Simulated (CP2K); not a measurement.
# PM3 run of BBr2F (dibromofluoroborane)

Aim: the vertical ionisation energy of BBr2F (dibromofluoroborane) at PM3, from 2 runs. 

The calculation is run with CP2K 2026.2.

15 further runs of the same task are left out: 11 that didn't finish, 4 set aside as unsound or not needed.

### 1 The molecule

BBr2F has 4 atoms, charge 0, and is taken as a singlet. SMILES: `FB(Br)Br`. The shape is that of a PBE0-D4/def2-TZVP optimisation.

Bond lengths: F1–B2 1.307 Å, B2–Br3 1.901 Å, B2–Br4 1.901 Å. Angles: F1–B2–Br3 119.1°, F1–B2–Br4 119.1°, Br3–B2–Br4 121.7°.

### 2 A single-point energy at PM3

qs.inp

```
&GLOBAL
    PROJECT_NAME qs
    RUN_TYPE ENERGY
    PRINT_LEVEL MEDIUM
&END GLOBAL

&FORCE_EVAL
    METHOD Quickstep
    &DFT
        CHARGE 0
        MULTIPLICITY 1
        &QS
            METHOD PM3
            EPS_DEFAULT 1.0E-10
            &SE
                &COULOMB
                    CUTOFF [angstrom] 50
                    RC_RANGE [angstrom] 0
                &END COULOMB
                &EXCHANGE
                    CUTOFF [angstrom] 50
                    RC_RANGE [angstrom] 0
                &END EXCHANGE
            &END SE
        &END QS
        &POISSON
            PERIODIC NONE
            POISSON_SOLVER ANALYTIC
        &END POISSON
        &SCF
            SCF_GUESS ATOMIC
            EPS_SCF 1.0E-07
            MAX_SCF 80
            ADDED_MOS 2
            &DIAGONALIZATION
                ALGORITHM STANDARD
            &END DIAGONALIZATION
            &MIXING
                METHOD DIRECT_P_MIXING
                ALPHA 0.4
            &END MIXING
        &END SCF
        &PRINT
            &MOMENTS
                PERIODIC F
                REFERENCE COM
                MAX_MOMENT 1
            &END MOMENTS
            &MO ON
                ENERGIES T
                OCCUPATION_NUMBERS T
                NDIGITS 6
                &EACH
                    QS_SCF 0
                &END EACH
                ADD_LAST NUMERIC
            &END MO
            &HIRSHFELD OFF
            &END HIRSHFELD
        &END PRINT
    &END DFT
    &SUBSYS
        &CELL
            ABC [angstrom] 14.3 14.7 13.8
            PERIODIC NONE
        &END CELL
        &COORD
            F      1.316550     0.465960     0.364370
            B      0.123960     0.043770     0.034160
            Br    -0.483040    -1.629420     0.701450
            Br    -0.957470     1.119690    -1.099980
        &END COORD
        &TOPOLOGY
            &CENTER_COORDINATES
            &END CENTER_COORDINATES
        &END TOPOLOGY
    &END SUBSYS
&END FORCE_EVAL
```

Started as:

```console
$ OMP_NUM_THREADS=1 cp2k.psmp -i qs.inp -o qs.out
```

Output:

```text
CP2K| version string:                                       CP2K version 2026.2
[...]
 GLOBAL| Method name                                                        CP2K
[...]
 GLOBAL| Run type                                                         ENERGY
[...]
                             - Atoms:                                          4
[...]
                             - Spherical basis functions:                     16
[...]
 Number of electrons:                                                         24
[...]
     1 P_Mix/Diag. 0.40E+00    0.0     0.62198207       -42.3883125394 -4.24E+01
[...]
    22 DIIS/Diag.  0.29E-07    0.0     0.00000003       -44.4104105063 -1.35E-13
  *** SCF run converged in    22 steps ***
  Core-core repulsion energy [eV]:                           1103.91639467070877
  Core Hamiltonian energy [eV]:                             -2098.59501615768704
  Two-electron integral energy [eV]:                         -427.58021205682905
  Electronic energy [eV]:                                   -2312.38512218610185
  Total energy [eV]:                                        -1208.46872751539286
  Atomic reference energy [eV]:                              1203.72956445421823
  Heat of formation [kcal/mol]:                              -109.28770511423191
[...]
 SE_DIPOLE| Moment [Debye]         -1.38243900      -0.48853747      -0.38157032
 SE_DIPOLE| Derivative [a.u.]       0.00000000       0.00000000       0.00000000
 ENERGY| Total FORCE_EVAL ( QS ) energy [hartree]            -44.410410506344945
[...]
```

Wall time 0.28 s (1 thread of Arm Neoverse V1, shared host).

### 3 The doublet cation

gas.inp

```
&FORCE_EVAL
 METHOD QUICKSTEP
 &DFT
  CHARGE 1
  MULTIPLICITY 2
  SPIN_POLARIZED T
  &QS
   METHOD PM3
   EPS_DEFAULT 1.0E-10
   &SE
    &COULOMB
     CUTOFF [angstrom] 50
     RC_RANGE [angstrom] 0
    &END
    &EXCHANGE
     CUTOFF [angstrom] 50
     RC_RANGE [angstrom] 0
    &END
   &END
  &END
  ! cluster boundary conditions
  &POISSON
   PERIODIC NONE
   POISSON_SOLVER ANALYTIC
  &END
  &SCF
   SCF_GUESS ATOMIC
   EPS_SCF 1.0E-07
   MAX_SCF 40
   &OT ON
    MINIMIZER CG
    PRECONDITIONER FULL_SINGLE_INVERSE
   &END
   &OUTER_SCF
    EPS_SCF 1.0E-07
    MAX_SCF 10
   &END
  &END
  ! extra output
  &PRINT
   &MOMENTS
    PERIODIC F
    REFERENCE COM
    MAX_MOMENT 1
   &END
   &MO_CUBES
    NLUMO 3
    NHOMO -1
    WRITE_CUBE F
   &END
   &HIRSHFELD OFF
   &END
  &END
 &END
 &SUBSYS
  &CELL
   ABC [angstrom] 14.3 14.7 13.8
   PERIODIC NONE
  &END
  &COORD
   F      1.316550     0.465960     0.364370
   B      0.123960     0.043770     0.034160
   Br    -0.483040    -1.629420     0.701450
   Br    -0.957470     1.119690    -1.099980
  &END
  &TOPOLOGY
   &CENTER_COORDINATES
   &END
  &END
 &END
&END
&GLOBAL
 PROJECT_NAME gas
 RUN_TYPE ENERGY
 PRINT_LEVEL MEDIUM
&END
```

Started as:

```console
$ OMP_NUM_THREADS=1 cp2k.psmp gas.inp > gas.out
```

Output:

```text
CP2K| version string:                                       CP2K version 2026.2
[...]
 GLOBAL| Method name                                                        CP2K
[...]
 GLOBAL| Run type                                                         ENERGY
[...]
                             - Atoms:                                          4
[...]
                             - Spherical basis functions:                     16
[...]
 Number of electrons:                                                         12
[...]
     1 OT CG       0.80E-01    0.0     0.14134762       -42.3820164104 -4.24E+01
[...]
    19 OT CG       0.71E+00    0.0     0.00000010       -43.9755508425 -3.35E-12
  *** SCF run converged in    19 steps ***
  Core-core repulsion energy [eV]:                           1103.91639467070877
  Core Hamiltonian energy [eV]:                             -2017.69648524455170
  Two-electron integral energy [eV]:                         -565.71100740935208
  Electronic energy [eV]:                                   -2300.55198894922796
  Total energy [eV]:                                        -1196.63559427851919
  Atomic reference energy [eV]:                              1203.72956445421823
  Heat of formation [kcal/mol]:                               163.59085151604893
[...]
 SE_DIPOLE| Moment [Debye]         -0.80739216       4.05323246      -2.70658691
 SE_DIPOLE| Derivative [a.u.]       0.00000000       0.00000000       0.00000000
 *** WARNING in qs_scf_post_se.F:140 :: Printing of MO cube files not ***
 *** implemented for Semi-Empirical method.                           ***
 ENERGY| Total FORCE_EVAL ( QS ) energy [hartree]            -43.975550842490591
[...]
```

Run time: 1.3 s. Hardware: 1 thread of Arm Neoverse V1, shared host.

### 4 Summary of results

At PM3:

| quantity | value |
| --- | --- |
| singlet BBr2F: total energy | -44.41041 Eh |
| singlet BBr2F: dipole moment | 1.52 D |
| singlet BBr2F: HOMO energy | -12.22 eV |
| singlet BBr2F: LUMO energy | -1.94 eV |
| singlet BBr2F: HOMO–LUMO gap | 10.28 eV |
| singlet BBr2F: heat of formation | -109.3 kcal/mol |
| doublet cation: total energy | -43.97555 Eh |
| doublet cation: heat of formation | 163.6 kcal/mol |
| vertical ionisation energy (to the doublet cation) | 11.833 eV |

What this shows: The vertical ionisation energy comes to 11.83 eV (1142 kJ/mol).
